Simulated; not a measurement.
# SrHgIr3: a trial structure relaxed, part 2 of 4

Where does SrHgIr3 go from the start given, cubic perovskite type (Pm-3m, No. 221)?

DFT PBE, scalar-relativistic, plane waves, PAW.

## (4) Relaxing cell and atoms (candidate A)

File input.yaml:

```yaml
crystal:
  lattice:
    - [5.0071025212, 0.0, 0.0]
    - [0.0, 5.0071025212, 0.0]
    - [0.0, 0.0, 5.0071025212]
  atoms:
    - { symbol: Sr, position: [0.0, 0.0, 0.0] }
    - { symbol: Hg, position: [0.5, 0.5, 0.5] }
    - { symbol: Ir, position: [0.0, 0.5, 0.5] }
    - { symbol: Ir, position: [0.5, 0.0, 0.5] }
    - { symbol: Ir, position: [0.5, 0.5, 0.0] }
basis:
  ecutwfc: 420
kpoints:
  mp_grid: { grid: [8, 8, 8] }
hamiltonian:
  xc: pbe
scf:
  occupations: { method: gaussian, width: 0.1 }
output:
  forces: true
  stress: true
  eigenvalues: true
relax:
  adjacent_minimum: "off"
  f_tol: 0.01
  max_steps: 80
  cell: { stress_tol: 0.05 }
```

Run with:

```
dft run input.yaml --threads 1 --pin off --max-ram 2560MiB --backend cpu --events-out ev --progress --plain --runs-dir out
```

Output, shortened:

```text
Warning: RAYON_NUM_THREADS=1 ignored (pool sized by the plan → 1); use --threads N
[...]
Pseudopotentials: kind: paw
Pseudopotential: Sr, paw, valence charge 10, recommended cutoff 420 eV (normal), Sr.paw
Pseudopotential: Hg, paw, valence charge 20, recommended cutoff 420 eV (normal), Hg.paw
Pseudopotential: Ir, paw, valence charge 17, recommended cutoff 420 eV (normal), Ir.paw
Functional definition: PBE
[...]
Crystal: 5 atoms, lattice volume = 125.533 Å³
[...]
  F+E_penalty+E_count = -53156.13840170 eV   max|allowed force component| = 5.848e-29 eV/Å   (the final SCF, on the basis selected at the relaxed cell)
  cell:  # Å, volume = 125.5334 Å³
    - [5.0071025212, 0.0, 0.0]
    - [0.0, 5.0071025212, 0.0]
    - [0.0, 0.0, 5.0071025212]
  atoms:
    - { symbol: Sr, position: [0.0, 0.0, 0.0] }
    - { symbol: Hg, position: [0.5, 0.5, 0.5] }
    - { symbol: Ir, position: [0.0, 0.5, 0.5] }
    - { symbol: Ir, position: [0.5, 0.0, 0.5] }
    - { symbol: Ir, position: [0.5, 0.5, 0.0] }
```

Wall time 12 s (1 thread of Intel Xeon 6975P-C (Granite Rapids), shared host); peak memory 0.55 GiB.

Relaxation path:

| step | energy from step 1 (eV/cell) | largest force component (eV/Å) | pressure (GPa) | volume (Å³) |
| --- | --- | --- | --- | --- |
| 1 | 0.0000 | 0.0000 | -0.05 | 125.53 |
| 2 | 0.0000 | 0.0000 | -0.05 | 125.53 |

Step 1 is the start. Step 2 repeats the geometry before it on a plane-wave basis chosen anew for that cell, so its energy need not be comparable with the rows above.

|  | before | after | change |
| --- | --- | --- | --- |
| a (Å) | 5.007 | 5.007 | 0.0 % |
| b (Å) | 5.007 | 5.007 | 0.0 % |
| c (Å) | 5.007 | 5.007 | 0.0 % |
| volume (Å³/atom) | 25.11 | 25.11 | 0.0 % |
| shortest distance (Å) | 2.504 | 2.504 | 0.0 % |
| space group (0.01 Å) | Pm-3m | Pm-3m | same |

The run keeps the 48 symmetry operations of the start, so it could not have lowered the symmetry.

## (5) The same system, input altered

input.yaml: that of step 4 with these lines changed.

```diff
@@ -19,6 +19,7 @@
   occupations: { method: gaussian, width: 0.1 }
+  max_iter: 75
 output:
   forces: true
+  eigenvalues: true
   stress: true
-  eigenvalues: true
 relax:
@@ -28 +29,2 @@
   cell: { stress_tol: 0.05 }
+  max_displacement: 5.0
```

Run with:

```
dft run input.yaml --threads 1 --pin off --max-ram 2560MiB --backend cpu --events-out ev --progress --plain --runs-dir out
```

Output, shortened:

```text
Warning: RAYON_NUM_THREADS=1 ignored (pool sized by the plan → 1); use --threads N
[...]
[... 5 set-up lines as earlier in the session ...]
[...]
Crystal: 5 atoms, lattice volume = 125.533 Å³
[...]
  F+E_penalty+E_count = -53156.13840170 eV   max|allowed force component| = 5.848e-29 eV/Å   (the final SCF, on the basis selected at the relaxed cell)
  cell:  # Å, volume = 125.5334 Å³
    - [5.0071025212, 0.0, 0.0]
    - [0.0, 5.0071025212, 0.0]
    - [0.0, 0.0, 5.0071025212]
  atoms:
    - { symbol: Sr, position: [0.0, 0.0, 0.0] }
    - { symbol: Hg, position: [0.5, 0.5, 0.5] }
    - { symbol: Ir, position: [0.0, 0.5, 0.5] }
    - { symbol: Ir, position: [0.5, 0.0, 0.5] }
    - { symbol: Ir, position: [0.5, 0.5, 0.0] }
```

Run time: 13 s. Hardware: 1 thread of Intel Xeon 6975P-C (Granite Rapids), shared host; peak memory 0.54 GiB.

## (6) A look at that input

The run converged and reported no error. That alone doesn't make the input a sound one.

Look at the input: relax.max_displacement is 5.0. The risk: steps too long. No harm here: the energy lies within 1 meV an atom of the sound run's.

The way back: delete relax.max_displacement (the default then holds).

```csv
run,ending,energy change,pressure (GPa),gap (eV),force (eV/Å),cycles,time
step 4,converged,0,0.0,0.00,0.00,-,12 s
altered,converged,0.0 meV/atom,0.0,0.00,0.00,-,13 s
```

Energy and cycle count are those of the reference, so the change (walk settings) left the result and the number of cycles as they were.

## (7) Stability test: the unmoved cell on a coarse mesh (candidate A)

input.yaml: that of step 4 with these lines changed.

```diff
@@ -14,3 +14,3 @@
 kpoints:
-  mp_grid: { grid: [8, 8, 8] }
+  mp_grid: { grid: [6, 6, 6] }
 hamiltonian:
@@ -23,6 +23 @@
   eigenvalues: true
-relax:
-  adjacent_minimum: "off"
-  f_tol: 0.01
-  max_steps: 80
-  cell: { stress_tol: 0.05 }
```

Run with:

```
dft run input.yaml --threads 1 --pin off --max-ram 2560MiB --backend cpu --events-out ev --progress --plain --runs-dir out
```

Output, shortened:

```text
Warning: RAYON_NUM_THREADS=1 ignored (pool sized by the plan → 1); use --threads N
[...]
[... 5 set-up lines as earlier in the session ...]
[...]
Crystal: 5 atoms, lattice volume = 125.533 Å³
[...]
  atom   2  Hg     0.00000000     0.00000000     0.00000000
  atom   3  Ir     0.00000000    -0.00000000    -0.00000000
  atom   4  Ir     0.00000000    -0.00000000    -0.00000000
  atom   5  Ir     0.00000000    -0.00000000    -0.00000000
[...]
--- Stress (GPa, compression-positive) ---
       -0.227482      -0.000000       0.000000
        0.000000      -0.227482       0.000000
       -0.000000       0.000000      -0.227482
  P = ⅓ Tr σ = -0.2275 GPa (-2.275 kbar)
--- Band table (eV; the first three rows and the last of 20) ---
[...]
```

Wall time 3.2 s (1 thread of Intel Xeon 6975P-C (Granite Rapids), shared host); peak memory 0.46 GiB.

(Part 2 of 4 ends here.)
